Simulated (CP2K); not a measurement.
# GFN1-xTB run of CH3Cl3Zr (ZrMeCl3)

Aim: the energy difference between two shapes of CH3Cl3Zr (ZrMeCl3) at GFN1-xTB, from 2 runs. 

Program for the calculation: CP2K 2026.2.

2 further runs of the same task are left out: 2 set aside as unsound or not needed.

## (1) The molecule

The species is CH3Cl3Zr (8 atoms), meant as a singlet with charge 0. SMILES: `[CH3][Zr]([Cl])([Cl])[Cl]`. Geometry: a GFN2-xTB relaxation, a rough one for these elements and not checked as a minimum.

Bond lengths: Zr1–C2 2.207 Å, Zr1–Cl6 2.273 Å, Zr1–Cl7 2.274 Å, Zr1–Cl8 2.271 Å, C2–H3 1.105 Å, C2–H4 1.105 Å, C2–H5 1.105 Å. Some angles: C2–Zr1–Cl6 111.3°, C2–Zr1–Cl7 111.3°, C2–Zr1–Cl8 111.4°, Cl6–Zr1–Cl7 107.5°, Cl6–Zr1–Cl8 107.6°, Cl7–Zr1–Cl8 107.5°, Zr1–C2–H3 111.7°, Zr1–C2–H4 111.6°, Zr1–C2–H5 111.4°, H3–C2–H4 107.3°.

## (2) A single-point energy at GFN1-xTB

Input file qs.inp:

```
&GLOBAL
  PROJECT qs
  RUN_TYPE ENERGY
  PRINT_LEVEL MEDIUM
&END GLOBAL
&FORCE_EVAL
  METHOD Quickstep
  &DFT
    &QS
      METHOD XTB
      EPS_DEFAULT 1.0E-10
      &XTB
        GFN_TYPE 1
        CHECK_ATOMIC_CHARGES F
      &END XTB
    &END QS
    &POISSON
      PERIODIC NONE
      POISSON_SOLVER ANALYTIC
    &END POISSON
    &SCF
      SCF_GUESS ATOMIC
      EPS_SCF 1.0E-07
      MAX_SCF 50
      &OT
        MINIMIZER DIIS
        PRECONDITIONER FULL_ALL
      &END OT
      &OUTER_SCF
        EPS_SCF 1.0E-07
        MAX_SCF 10
      &END OUTER_SCF
    &END SCF
    &PRINT
      &MOMENTS
        PERIODIC F
        REFERENCE COM
        MAX_MOMENT 1
      &END MOMENTS
      &MO_CUBES
        NLUMO 5
        NHOMO -1
        WRITE_CUBE F
      &END MO_CUBES
      &HIRSHFELD OFF
      &END HIRSHFELD
    &END PRINT
  &END DFT
  &SUBSYS
    &CELL
      ABC 13.2 13.7 13.4
      PERIODIC NONE
    &END CELL
    &COORD
      UNIT bohr
      Zr    -0.0019086     0.0022110    -1.7872652
      C      0.0009827    -0.0060471     2.3826234
      H     -1.9340402     0.1153300     3.1570143
      H      1.0785045     1.6075333     3.1525734
      H      0.8647198    -1.7484313     3.1417264
      Cl     3.9979802    -0.0217507    -3.3507112
      Cl    -1.9750473     3.4892848    -3.3396374
      Cl    -2.0311721    -3.4381299    -3.3563237
    &END COORD
    &TOPOLOGY
      &CENTER_COORDINATES
      &END CENTER_COORDINATES
    &END TOPOLOGY
  &END SUBSYS
&END FORCE_EVAL
```

Launch:

```
$ OMP_NUM_THREADS=1 cp2k.psmp -i qs.inp > qs.out 2>&1
```

What it wrote:

```text
CP2K| version string:                                       CP2K version 2026.2
[...]
 GLOBAL| Method name                                                        CP2K
[...]
 GLOBAL| Run type                                                         ENERGY
[...]
                             - Atoms:                                          8
[...]
                             - Spherical basis functions:                     46
[...]
 Number of electrons:                                                         32
[...]
     1 OT DIIS     0.15E+00    0.0     0.11218920       -17.8592830094 -1.79E+01
[...]
    33 OT DIIS     0.15E+00    0.0     0.00000005       -18.0666727411 -6.86E-13
  *** SCF run converged in    33 steps ***
[...]
 TB_DIPOLE| Moment [Debye]          0.00040132      -0.02724391       3.18540241
 TB_DIPOLE| Derivative [a.u.]       0.00000000       0.00000000       0.00000000
[...]
 ENERGY| Total FORCE_EVAL ( QS ) energy [hartree]            -18.066672741062664
[...]
```

Wall time 0.46 s (1 thread of Arm Neoverse V2, shared host).

## (3) The distorted shape at the same level

Input file gas.inp:

```
&GLOBAL
  PROJECT gas
  RUN_TYPE ENERGY
  PRINT_LEVEL MEDIUM
&END GLOBAL

&FORCE_EVAL
  METHOD QUICKSTEP
  &DFT
    &QS
      METHOD XTB
      EPS_DEFAULT 1.0E-10
      &XTB
        GFN_TYPE 1
        CHECK_ATOMIC_CHARGES F
      &END XTB
    &END QS
    &POISSON
      PERIODIC NONE
      POISSON_SOLVER ANALYTIC
    &END POISSON
    &SCF
      SCF_GUESS ATOMIC
      EPS_SCF 1.0E-07
      MAX_SCF 50
      &OT
        MINIMIZER DIIS
        PRECONDITIONER FULL_ALL
      &END OT
      &OUTER_SCF
        EPS_SCF 1.0E-07
        MAX_SCF 10
      &END OUTER_SCF
    &END SCF
    &PRINT
      &MOMENTS
        PERIODIC F
        REFERENCE COM
        MAX_MOMENT 1
      &END MOMENTS
      &MO_CUBES
        NLUMO 5
        NHOMO -1
        WRITE_CUBE F
      &END MO_CUBES
      &HIRSHFELD OFF
      &END HIRSHFELD
    &END PRINT
  &END DFT
  &SUBSYS
    &CELL
      ABC 13.3 13.8 13.7
      PERIODIC NONE
    &END CELL
    &COORD
      UNIT bohr
      Zr    -0.0708666     0.0777811    -1.9174541
      C     -0.0378701    -0.0034128     2.3435760
      H     -1.8431878     0.0227901     3.0787437
      H      1.0983164     1.7319019     3.3916540
      H      0.8117224    -1.6888955     3.0621538
      Cl     4.1435212    -0.0176557    -3.5204275
      Cl    -2.0362007     3.5555046    -3.3185858
      Cl    -2.1709382    -3.5502436    -3.3797298
    &END COORD
    &TOPOLOGY
      &CENTER_COORDINATES
      &END CENTER_COORDINATES
    &END TOPOLOGY
  &END SUBSYS
&END FORCE_EVAL
```

Launch:

```
$ OMP_NUM_THREADS=1 cp2k.psmp gas.inp > gas.out
```

What it wrote:

```text
CP2K| version string:                                       CP2K version 2026.2
[...]
 GLOBAL| Method name                                                        CP2K
[...]
 GLOBAL| Run type                                                         ENERGY
[...]
                             - Atoms:                                          8
[...]
                             - Spherical basis functions:                     46
[...]
 Number of electrons:                                                         32
[...]
     1 OT DIIS     0.15E+00    0.0     0.11210947       -17.8283407382 -1.78E+01
[...]
    23 OT DIIS     0.15E+00    0.0     0.00000004       -18.0513706623 -4.48E-13
  *** SCF run converged in    23 steps ***
[...]
 TB_DIPOLE| Moment [Debye]         -0.51762577       0.56111615       3.06140652
 TB_DIPOLE| Derivative [a.u.]       0.00000000       0.00000000       0.00000000
[...]
 ENERGY| Total FORCE_EVAL ( QS ) energy [hartree]            -18.051370662282711
[...]
```

Run time: 0.4 s. Hardware: 1 thread of Arm Neoverse V2, shared host.

## (4) Summary of results

At GFN1-xTB:

| quantity | value |
| --- | --- |
| first shape: total energy | -18.06667 Eh |
| first shape: dipole moment (from atomic charges alone) | 3.19 D |
| first shape: HOMO energy | -12.24 eV |
| first shape: dispersion energy | -10.32 kJ/mol |
| distorted shape: total energy | -18.05137 Eh |
| distorted shape: dipole moment (from atomic charges alone) | 3.16 D |
| distorted shape: HOMO energy | -12.32 eV |
| distorted shape: dispersion energy | -10.15 kJ/mol |
| energy change with the atoms displaced | 0.416 eV |

With the atoms displaced the energy rises by 0.42 eV (40.2 kJ/mol). The first shape isn't relaxed at this level, so the change isn't measured from a minimum. The dipole (first shape) comes from point charges on the atoms alone, without atomic dipoles, so it is partial. The dipole (distorted shape) comes from point charges on the atoms alone, without atomic dipoles, so it is partial.
